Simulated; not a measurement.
# BW2: further runs on a relaxed guess

Aim: for this structure of BW2, see whether it has a gap, which orbitals make up the states near it and how charge is shared.

Computed with an electronic-structure code (DFT PBE, scalar-relativistic, plane waves, PAW, unless a step's input says otherwise).

1 further run of the same task is left out (set aside as unsound or not needed).

### Step 1. Starting point

Symmetry: Fd-3m, No. 227, cubic system. The conventional cell has a = 7.257 Å, b = 7.257 Å, c = 7.257 Å, α = 90.00°, β = 90.00°, γ = 90.00°. B (site symmetry -43m) has 12 W at 3.01 Å as nearest neighbours. Around W (site symmetry -3m) lie 6 W at 2.57 Å and 6 B at 3.01 Å.

As a file:

```cif
data_structure
_symmetry_space_group_name_H-M 'Fd-3m:1'
_symmetry_Int_Tables_number 227
_cell_length_a 7.2575
_cell_length_b 7.2575
_cell_length_c 7.2575
_cell_angle_alpha 90.000
_cell_angle_beta 90.000
_cell_angle_gamma 90.000
_cell_volume 382.26
loop_
_atom_site_label
_atom_site_type_symbol
_atom_site_symmetry_multiplicity
_atom_site_Wyckoff_symbol
_atom_site_fract_x
_atom_site_fract_y
_atom_site_fract_z
_atom_site_occupancy
B1 B 8 b 0.00000 0.00000 0.50000 1
W1 W 16 c 0.12500 0.12500 0.12500 1
```

The cell was relaxed beforehand at this level, from a database cell with other species swapped in; it needn't be the stable form of this composition. At a tolerance of 0.05 Å it has space group Fd-3m (No. 227); it has 15.93 Å³/atom, an uncorrected energy of +1.91 eV/atom over the elements.

### Step 2. Bands, states and charges

File input.yaml:

```yaml
crystal:
  lattice:
    - [0.0, 3.6287393947, 3.6287393947]
    - [3.6287393947, 0.0, 3.6287393947]
    - [3.6287393947, 3.6287393947, 0.0]
  atoms:
    - { symbol: B, position: [0.0, 0.0, 0.0] }
    - { symbol: B, position: [0.25, 0.25, 0.25] }
    - { symbol: W, position: [0.625, 0.625, 0.625] }
    - { symbol: W, position: [0.125, 0.625, 0.625] }
    - { symbol: W, position: [0.625, 0.625, 0.125] }
    - { symbol: W, position: [0.625, 0.125, 0.625] }
basis:
  ecutwfc: 420
kpoints:
  mp_grid: { grid: [10, 10, 10] }
  band_path:
    path:
      - [[0.0, 0.0, 0.0], [0.5, 0.0, 0.5], [0.625, 0.25, 0.625]]
      - [[0.375, 0.375, 0.75], [0.0, 0.0, 0.0], [0.5, 0.5, 0.5], [0.5, 0.25, 0.75], [0.5, 0.0, 0.5]]
    npoints: 14
hamiltonian:
  xc: pbe
scf:
  occupations: { method: gaussian, width: 0.1 }
  n_extra_bands: 15
output:
  forces: true
  stress: true
  eigenvalues: true
  populations: true
  dos: { projected: true, de: 0.02, nscf_kmesh: { grid: [12, 12, 12] } }
  bader: true
```

The run is started by

```
> dft run input.yaml --threads 1 --pin off --max-ram 2048MiB --backend cpu --events-out ev --progress --plain --runs-dir out
```

Log:

```text
Warning: RAYON_NUM_THREADS=1 ignored (pool sized by the plan → 1); use --threads N
scf.n_extra_bands = 15 over 31 filled bands (N_el = 62.0): the run solves 46 bands
Engine: dft, aarch64-unknown-linux-gnu
Pseudopotentials: kind: paw
Pseudopotential: B, paw, valence charge 3, recommended cutoff 420 eV (normal), B.paw
Pseudopotential: W, paw, valence charge 14, recommended cutoff 420 eV (normal), W.paw
Functional definition: PBE
  parameter kappa = 0.804
  parameter beta = 0.06672455060314922
  exchange = pbe_x(kappa = kappa, mu = beta*pi^2/3)
  correlation = pbe_c(beta = beta)
Crystal: 6 atoms, lattice volume = 95.565 Å³
Basis set: ecut = 420 eV, 1893 PW (Γ), exchange–correlation on 72×72×72 points (8 copies of the dense FFT grid, shifted against one another)
Bands: 46, of which v1, the nominal top of the filled ones, is band 31 counted from 1 (30 counted from 0)
Symmetry: 48 space group operations
Space group: Fd-3m (ITA 227), of the structure as read, at distance tolerance 4.6e-5 Å
k-points: 47 of 1000
Non-local potential: B, projectors of the file, l = 0: 2, l = 1: 2, l = 2: 1
Non-local potential: W, projectors of the file, l = 0: 3, l = 1: 2, l = 2: 2, l = 3: 1
PAW form: soft (Blöchl's): semilocal exchange-correlation on the pseudo side does not see the compensation charge
PAW one-centre angular grid: B, 110 points (default); XC on 64 Gauss nodes
PAW one-centre angular grid: W, 590 points (default); XC on 64 Gauss nodes
Initial density: superposition of atomic densities (neutral atoms: chi_scale 0, normalization atom), corrected by the library's trained network
Initial wavefunctions: pseudopotential atomic-orbital guess
Functional: x = pbe(κ = 0.804, μ = 0.2195149727645171), c = pbe(β = 0.06672455060314922)
SCF iter   1: F=—  HF=-41839.778312 eV  |F-HF|=—  |Δ(HF+E_count)|=         —  Δρ=1.26e-2  dr2=4.41e-1  ethr=1.77e-3  ⟨swp⟩=5.4  Hψ=8727  notcnv=0  defer=21
preconditioner: auto → Kerker (q_TF=auto, 2.538 Å⁻¹)  [metal: Δε(μ)=0.019 eV  Ē_g=6.420 eV  σ=0.100 eV  W_gap=0.11  n_scr=26 (ndim 8)  ℏωp=20.8 eV  f_vac=0.000  D(μ)=4.49/eV (n_scr^D=50)]
SCF iter   2: F=—  HF=-41839.727784 eV  |F-HF|=—  |Δ(HF+E_count)|=   5.05e-2  Δρ=7.25e-3  dr2=1.54e-1  ethr=7.12e-4  ⟨swp⟩=1.0  Hψ=2538  notcnv=0  defer=55
SCF iter   3: F=—  HF=-41839.700668 eV  |F-HF|=—  |Δ(HF+E_count)|=   2.71e-2  Δρ=8.43e-4  dr2=5.78e-4  ethr=2.48e-4  ⟨swp⟩=2.0  Hψ=2479  notcnv=0  defer=55
SCF iter   4: F=—  HF=-41839.700526 eV  |F-HF|=—  |Δ(HF+E_count)|=   1.42e-4  Δρ=2.18e-4  dr2=1.09e-4  ethr=9.32e-7  ⟨swp⟩=2.0  Hψ=2557  notcnv=0  defer=66
SCF iter   5: F=—  HF=-41839.700508 eV  |F-HF|=—  |Δ(HF+E_count)|=   1.78e-5  Δρ=5.96e-5  dr2=4.30e-6  ethr=1.76e-7  ⟨swp⟩=2.0  Hψ=2403  notcnv=0  defer=66
SCF iter   6: F=—  HF=-41839.700513 eV  |F-HF|=—  |Δ(HF+E_count)|=   4.85e-6  Δρ=8.42e-6  dr2=4.80e-8  ethr=1.61e-10  ⟨swp⟩=8.6  Hψ=10325  notcnv=0
SCF iter   7: F=-41839.700513 eV  HF=-41839.700513 eV  |F-HF|=2.33e-10  |Δ(HF+E_count)|=   2.91e-8  Δρ=1.34e-6  dr2=1.35e-9  ethr=7.75e-11  ⟨swp⟩=2.2  Hψ=6120  notcnv=0
SCF 1 converged in 7 iterations: F = -41839.700513 eV  dr2 = 1.35e-9
NSCF: frozen V_eff on 86 k-points
NSCF: frozen V_eff on 72 k-points
SCF converged after 7 iterations
Free energy (F): -41839.700513 eV
Harris-Foulkes:  -41839.700513 eV  (|F-HF|=2.33e-10)
Internal energy: -41839.678199 eV  (E = F + TS)
E sigma→0 (E₀):  -41839.689356 eV
Entropy (-TS):   -0.022314 eV (-3.719 meV/atom)
Fermi energy:    15.825253 eV
--- Per-component energies (eV) ---
  E_band       = -628.374403
  E_kinetic    = 1877.250491
  E_local      = -4272.849760  (includes V_loc(G=0)·N_el)
  E_nonlocal   = 35.095473
  E_hartree    = 1628.793132
  E_xc         = -1121.821451
  E_vxc        = -1018.273775  (∫ρ·V_xc dr)
  E_paw        = -34408.860889  (= ΣΔE_a)
  E_vpaw       = -507.183999  (= ΣTr[D̂ρ^β])
  E_aug_tail   = -0.000233  (compensation charges beyond the density's cutoff)
  E_ewald      = -5577.284963
  E_smearing   = -0.022314  (= −TS)
  E_closure    = 0.000000  (closes the sum)
  Σ components = -41839.700513   (vs F -41839.700513, Δ=0.00e0)
--- Forces (eV/Å), atoms counted from 1 ---
  atom   1  B      0.00000000     0.00000000     0.00000000
  atom   2  B      0.00000000     0.00000000    -0.00000000
  atom   3  W      0.00000000    -0.00000000    -0.00000000
  atom   4  W      0.00000000    -0.00000000     0.00000000
  atom   5  W      0.00000000    -0.00000000    -0.00000000
  atom   6  W      0.00000000     0.00000000    -0.00000000
  max |Σ_I F_I| component: 1.02e-16 eV/Å
--- Stress (GPa, compression-positive) ---
       -0.046867       0.000000      -0.000000
       -0.000000      -0.046867       0.000000
       -0.000000      -0.000000      -0.046867
  P = ⅓ Tr σ = -0.0469 GPa (-0.469 kbar)
--- Band table (eV; the first three rows and the last of 47) ---
  k-point 0: bands = ["-58.1997", "-57.9353", "-57.9353", "-57.9353", "-23.9984", "-22.9809", "-22.9809", "-22.9809", "-22.6703", "-22.6703", "-21.8130", "-21.8130", "-21.8130", "-21.4311", "-21.4311", "-21.4311", "6.1699", "8.1916", "10.6733", "10.6733", "10.6733", "11.5330", "11.5330", "11.5330", "12.1289", "12.6994", "12.6994", "15.6356", "15.6356", "15.6356", "17.6296", "18.4892", "18.4892", "18.4892", "18.5299", "18.5299", "18.5299", "18.9154", "18.9154", "19.6746", "19.6746", "19.6746", "20.6165", "21.0365", "21.0365", "23.4247"]
  k-point 1: bands = ["-58.1949", "-57.9402", "-57.9353", "-57.9353", "-23.9627", "-22.9712", "-22.9644", "-22.9644", "-22.6623", "-22.6623", "-21.8338", "-21.8338", "-21.8130", "-21.4892", "-21.4391", "-21.4391", "6.2822", "8.2982", "10.5710", "10.7639", "10.7639", "11.2276", "11.6142", "11.6142", "12.6501", "12.7523", "12.7523", "15.1599", "15.5288", "15.5288", "17.9342", "18.2502", "18.2502", "18.4369", "18.4663", "18.5549", "18.5549", "18.9699", "18.9699", "19.2999", "19.2999", "19.6504", "20.3941", "21.3679", "21.3679", "23.0547"]
  k-point 2: bands = ["-58.1816", "-57.9540", "-57.9353", "-57.9353", "-23.8653", "-22.9370", "-22.9224", "-22.9224", "-22.6328", "-22.6328", "-21.8981", "-21.8981", "-21.8129", "-21.6543", "-21.4573", "-21.4573", "6.6046", "8.5825", "10.2165", "11.0178", "11.0178", "11.0622", "11.8312", "11.8312", "12.9239", "12.9239", "13.4529", "14.4381", "15.2593", "15.2593", "17.4988", "17.4988", "17.5478", "18.4075", "18.5596", "18.5786", "18.5786", "18.8010", "18.8010", "19.3700", "19.3700", "19.3885", "20.3307", "20.9270", "20.9270", "23.4125"]
  k-point 46: bands = ["-58.0688", "-58.0688", "-57.9353", "-57.9353", "-23.1058", "-23.1058", "-22.6781", "-22.6781", "-22.3706", "-22.3706", "-22.3459", "-22.3459", "-22.0161", "-22.0161", "-21.6379", "-21.6379", "9.0125", "9.0125", "10.5191", "10.5191", "12.2241", "12.2241", "12.6599", "12.6599", "12.8885", "12.8885", "13.9509", "13.9509", "14.5970", "14.5970", "15.9381", "15.9381", "16.2651", "16.2651", "17.3027", "17.3027", "17.8323", "17.8323", "19.4231", "19.4231", "19.8000", "19.8000", "20.0224", "20.0224", "20.0874", "20.0874"]
--- Löwdin populations: 6 sites ---
  site symbol       q [e]
     0      B      3.5755
     1      B      3.5755
     2      W     13.6368
     3      W     13.6368
     4      W     13.6368
     5      W     13.6368
  spilling = 0.004871 (of n_electrons = 62.000000)
--- Bader charges: 6 sites ---
  site symbol  charge [e]  shift [e]
     0      B     -0.3311     0.0000
     1      B     -0.3311     0.0000
     2      W      0.1655     0.0000
     3      W      0.1655     0.0000
     4      W      0.1655     0.0000
     5      W      0.1655     0.0000
  estimated error of the sums over rays = 3.2e-4 e
```

It took 74 s on 1 thread of Arm Neoverse V1, shared host; peak memory 0.49 GiB.

Per atom:

```csv
atom,Löwdin electrons,Bader charge (e),Bader volume (Å³)
B1,3.58,-0.33,14.0
B2,3.58,-0.33,14.0
W3,13.64,+0.17,16.9
W4,13.64,+0.17,16.9
W5,13.64,+0.17,16.9
W6,13.64,+0.17,16.9
```

The Löwdin counts miss 0.30 of the 62 electrons, which the atomic orbitals do not span, so they are no charges.

bands.tsv at the labelled points (eV, zero at the Fermi level; the bands nearest the Fermi level):

```tsv
point	band 28	band 29	band 30	band 31	band 32	band 33	band 34	band 35
Γ	-0.19	-0.19	-0.19	1.80	2.66	2.66	2.66	2.71
X	-1.86	-0.72	-0.72	-0.25	-0.25	-0.08	-0.08	1.34
U	-1.76	-1.51	-1.31	-0.30	0.23	0.58	1.00	1.20
K	-1.76	-1.51	-1.31	-0.30	0.23	0.58	1.00	1.20
Γ	-0.19	-0.19	-0.19	1.80	2.66	2.66	2.66	2.71
L	-1.45	-0.70	-0.70	-0.44	-0.44	0.26	1.81	2.29
W	-1.88	-1.26	-1.26	0.12	0.12	0.56	0.56	1.50
X	-1.86	-0.72	-0.72	-0.25	-0.25	-0.08	-0.08	1.34
```

States per cell in windows of 1 eV, from dos.tsv and pdos.tsv (zero at the Fermi level):

```
from  to  total  B 2s  B 2p  W 6s  W 5d
  -8  -7   1.42  0.60  0.12  0.36  0.29
  -7  -6   3.00  0.94  0.22  0.33  1.44
  -6  -5   0.90  0.14  0.09  0.17  0.47
  -5  -4   4.57  0.08  0.63  0.56  3.22
  -4  -3   5.73  0.08  1.23  0.28  4.05
  -3  -2   4.57  0.12  0.61  0.13  3.63
  -2  -1   4.55  0.23  0.68  0.26  3.23
  -1   0   4.38  0.15  0.81  0.23  3.01
   0   1   4.16  0.49  0.29  0.20  3.04
   1   2   4.13  0.36  0.42  0.19  3.01
   2   3   6.42  0.45  0.76  0.40  4.63
   3   4   6.89  0.04  1.79  0.36  4.42
```

The solved bands begin to run out at 4.2 eV, so nothing above is shown.

Below -8 eV lie 33 or so more states.

### Step 3. Results

| quantity | value |
| --- | --- |
| gap | none (metal) |
| states at the Fermi level | 3.23 per eV per cell |
| Bader charges | B -0.33, W +0.17 e |

In words: It comes out metallic. Of the projected weight within 0.25 eV of the Fermi level, the largest part is W 5d (77 %). Bader charges reach 0.3 e, so charge transfer in this metal is small. These runs have no spin-orbit coupling; with W it would split and shift bands.
